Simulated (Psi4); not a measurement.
# CuCO (SMILES [O+]#[C-]->[Cu]): UPBE/aug-cc-pVDZ

What is the energy change on altering one bond length of CuCO at UPBE/aug-cc-pVDZ? 

The results are computed with Psi4 1.11.

2 further runs of the same task are left out: 1 that didn't finish, 1 set aside as unsound or not needed.

### Step 1. Starting point

The species is CuCO (3 atoms), meant as a doublet with charge 0. SMILES: `[O+]#[C-]->[Cu]`. Geometry: a GFN2-xTB relaxation, a rough one for these elements and not checked as a minimum.

Bond lengths: Cu1–C2 1.813 Å, C2–O3 1.199 Å. Angles: Cu1–C2–O3 180.0°.

### Step 2. Energy and gradient at UPBE/aug-cc-pVDZ

Input file job.in:

```
memory 1.6 GB

molecule {
  0 2
  Cu    -0.02881832     0.03898505    -3.03913314
  C      0.00408181    -0.00517785     0.38665686
  O      0.02475541    -0.03380720     2.65247628
  units bohr
  symmetry c1
}

set {
  basis aug-cc-pVDZ
  reference uks
  puream true
  e_convergence 1e-09
  d_convergence 1e-08
  scf_type pk
  dft_radial_points 99
  dft_spherical_points 590
  maxiter 200
}

e, wfn = gradient("pbe", return_wfn=True)
print_variables()
```

The run is started by

```sh
$ psi4 -n 1 job.in job.out
```

job.out:

```text
[...]
  Running in c1 symmetry.
[...]
  Nuclear repulsion =  112.723078155705963
[...]
  Multiplicity = 2
[...]
  Nalpha       = 22
  Nbeta        = 21
[...]
    Number of basis functions: 105
[...]
   @UKS iter   1: -1749.85009235077223    1.27545e+00   4.16215e-02 DIIS/ADIIS
[...]
   @UKS iter  19: -1753.50750325052104   -6.59384e-12   7.77277e-09 DIIS
[...]
   @S^2 Observed:                7.524324874E-01
[...]
    Orbital Energies [Eh]
    ---------------------
    Alpha Occupied:
       1A   -321.553874     2A    -38.334549     3A    -33.628722
       4A    -33.621992     5A    -33.621992     6A    -18.898498
       7A    -10.057184     8A     -4.164393     9A     -2.706705
      10A     -2.693951    11A     -2.693951    12A     -1.062853
      13A     -0.554220    14A     -0.445916    15A     -0.434018
      16A     -0.434018    17A     -0.279851    18A     -0.279851
      19A     -0.262182    20A     -0.262182    21A     -0.258640
      22A     -0.142796
    Alpha Virtual:
      23A     -0.135301    24A     -0.135301    25A     -0.017871
[...]
  @UKS Final Energy: -1753.50750325052104
   => Energetics <=
    Nuclear Repulsion Energy =            112.7230781557059629
    One-Electron Energy =               -2663.2151201616306935
    Two-Electron Energy =                 877.5910309307841999
    DFT Exchange-Correlation Energy =     -80.6064921753803674
    Empirical Dispersion Energy =           0.0000000000000000
    VV10 Nonlocal Energy =                  0.0000000000000000
    Total Energy =                      -1753.5075032505210402
[...]
 Multipole Moments:
 ------------------------------------------------------------------------------------
     Multipole            Electronic (a.u.)      Nuclear  (a.u.)        Total (a.u.)
 ------------------------------------------------------------------------------------
 L = 1.  Multiply by 2.5417464519 to convert [e a0] to [Debye]
 Dipole X            :          0.0404166           -0.0517162           -0.0112996
 Dipole Y            :         -2.9700780            3.5931074            0.6230293
 Dipole Z            :         -0.0000000           -0.0000000           -0.0000000
 Magnitude           :                                                    0.6231318
[...]
  -Total Gradient:
     Atom            X                  Y                   Z
    ------   -----------------  -----------------  -----------------
       1       -0.000225614128     0.010584489981    -0.000000000500
       2        0.001447253865    -0.090107293619     0.000000001225
       3       -0.001221630809     0.079522244632    -0.000000000724
[...]
```

Wall time 3.4 min (1 thread of Intel Xeon 6975P-C (Granite Rapids), shared host); peak memory 1.6 GiB.

### Step 3. The distorted shape

Input file ccuo.xyz:

```xyz
3
CCuO
Cu    -0.036142     0.048674    -3.783675
C      0.002160    -0.002740     0.204610
O      0.013100    -0.017890     1.403630
```

Input file calc.py:

```python
import psi4

psi4.set_memory('1600 MB')
psi4.set_num_threads(1)
psi4.set_output_file('output.dat', False)

with open('ccuo.xyz') as f:
    atoms = ''.join(f.readlines()[2:])
m = psi4.geometry('0 2\n' + atoms + 'symmetry c1\nno_reorient\nno_com')

options = {'basis': 'aug-cc-pVDZ', 'reference': 'uks', 'puream': True, 'e_convergence': 1e-09, 'd_convergence': 1e-08, 'scf_type': 'pk', 'dft_radial_points': 99, 'dft_spherical_points': 590, 'maxiter': 200}
psi4.set_options(options)

e, wfn = psi4.gradient("pbe", return_wfn=True)
psi4.oeprop(wfn, "LOWDIN_CHARGES", "MULLIKEN_CHARGES", "WIBERG_LOWDIN_INDICES", title="PBE")
print('gradient / Eh bohr^-1')
print(e.np.round(6))
print(f'energy = {wfn.energy():.10f} Eh')
for k, v in sorted(psi4.core.scalar_variables().items()):
    print(f'{k:45s} {v:18.10f}')
```

The run is started by

```sh
$ python calc.py
```

output.dat:

```text
[...]
  Running in c1 symmetry.
[...]
  Nuclear repulsion =   67.929868754938013
[...]
  Multiplicity = 2
[...]
  Nalpha       = 22
  Nbeta        = 21
[...]
    Number of basis functions: 105
[...]
   @UKS iter   1: -1749.31604364173268    1.31556e+00   4.17030e-02 DIIS/ADIIS
[...]
   @UKS iter  17: -1753.48023036283485   -1.81899e-12   5.44987e-09 DIIS
[...]
   @S^2 Observed:                7.524911054E-01
[...]
  @UKS Final Energy: -1753.48023036283485
   => Energetics <=
    Nuclear Repulsion Energy =             67.9298687549380134
    One-Electron Energy =               -2576.4788721703616829
    Two-Electron Energy =                 835.6841542044121525
    DFT Exchange-Correlation Energy =     -80.6153811518233141
    Empirical Dispersion Energy =           0.0000000000000000
    VV10 Nonlocal Energy =                  0.0000000000000000
    Total Energy =                      -1753.4802303628348454
[...]
 Multipole Moments:
 ------------------------------------------------------------------------------------
     Multipole            Electronic (a.u.)      Nuclear  (a.u.)        Total (a.u.)
 ------------------------------------------------------------------------------------
 L = 1.  Multiply by 2.5417464519 to convert [e a0] to [Debye]
 Dipole X            :          1.7588445           -1.7581218            0.0007227
 Dipole Y            :         -2.3668603            2.3659107           -0.0009497
 Dipole Z            :        183.8860460         -183.8134240            0.0726220
 Magnitude           :                                                    0.0726318
[...]
  -Total Gradient:
     Atom            X                  Y                   Z
    ------   -----------------  -----------------  -----------------
       1       -0.000001706197     0.000002375142    -0.000188589774
       2       -0.000878571804     0.001216353329    -0.096250450331
       3        0.000880283062    -0.001218731877     0.096439130724
[...]
  Mulliken Charges: (a.u.)
   Center  Symbol    Alpha    Beta     Spin     Total
       1    CU    14.99258 13.99382  0.99876  0.01360
       2     C     2.92380  2.92099  0.00280  0.15521
       3     O     4.08362  4.08518 -0.00156 -0.16881
   Total alpha = 22.00000, Total beta = 21.00000, Total charge =  0.00000
  Lowdin Charges: (a.u.)
   Center  Symbol    Alpha    Beta     Spin     Total
       1    CU    14.99220 14.03162  0.96058 -0.02382
       2     C     2.97926  2.94003  0.03923  0.08071
       3     O     4.02854  4.02835  0.00019 -0.05689
[...]
```

The script printed:

```text
gradient / Eh bohr^-1
[[-2.0000e-06  2.0000e-06 -1.8900e-04]
 [-8.7900e-04  1.2160e-03 -9.6250e-02]
 [ 8.8000e-04 -1.2190e-03  9.6439e-02]]
energy = -1753.4802303628 Eh
CURRENT ENERGY                                  -1753.4802303628
CURRENT REFERENCE ENERGY                        -1753.4802303628
DD SOLVATION ENERGY                                 0.0000000000
DFT FUNCTIONAL TOTAL ENERGY                     -1753.4802303628
DFT TOTAL ENERGY                                -1753.4802303628
DFT VV10 ENERGY                                     0.0000000000
DFT XC ENERGY                                     -80.6153811518
GRID ELECTRONS ALPHA                               21.9999999953
GRID ELECTRONS BETA                                20.9999999959
GRID ELECTRONS TOTAL                               42.9999999913
NUCLEAR REPULSION ENERGY                           67.9298687549
ONE-ELECTRON ENERGY                             -2576.4788721704
PCM POLARIZATION ENERGY                             0.0000000000
PE ENERGY                                           0.0000000000
SCF ITERATION ENERGY                            -1753.4802303628
SCF ITERATIONS                                     17.0000000000
SCF TOTAL ENERGY                                -1753.4802303628
TWO-ELECTRON ENERGY                               835.6841542044
XC GRID RADIAL POINTS                              99.0000000000
XC GRID SPHERICAL POINTS                          590.0000000000
XC GRID TOTAL POINTS                           172085.0000000000
```

It took 3.1 min on 1 thread of Intel Xeon 6975P-C (Granite Rapids), shared host; peak memory 1.7 GiB.

### Step 4. Summary of results

At UPBE/aug-cc-pVDZ:

| quantity | value |
| --- | --- |
| first shape: total energy | -1753.50750 Eh |
| first shape: dipole moment | 1.58 D |
| first shape: HOMO energy (highest over α and β) | -3.89 eV |
| first shape: LUMO energy (lowest over α and β) | -3.68 eV |
| first shape: ⟨S²⟩ | 0.752 |
| first shape: largest force on an atom | 4.634 eV/Å |
| distorted shape: total energy | -1753.48023 Eh |
| distorted shape: dipole moment | 0.18 D |
| distorted shape: HOMO energy (highest over α and β) | -4.77 eV |
| distorted shape: LUMO energy (lowest over α and β) | -3.84 eV |
| distorted shape: ⟨S²⟩ | 0.752 |
| distorted shape: largest force on an atom | 4.960 eV/Å |
| energy change with the Cu1–C2 bond stretched from 1.813 to 3.989 Å | 0.742 eV |

What this shows: With the Cu1–C2 bond stretched from 1.813 to 3.989 Å the energy rises by 0.74 eV (71.6 kJ/mol). The first shape isn't relaxed at this level, so the change isn't measured from a minimum. The largest force (first shape) is 4.63 eV/Å: the shape isn't a stationary point for this species at this level. Mulliken charges (distorted shape) run from -0.17 on O3 to +0.16 on C2; in a basis this large or diffuse they mean little.
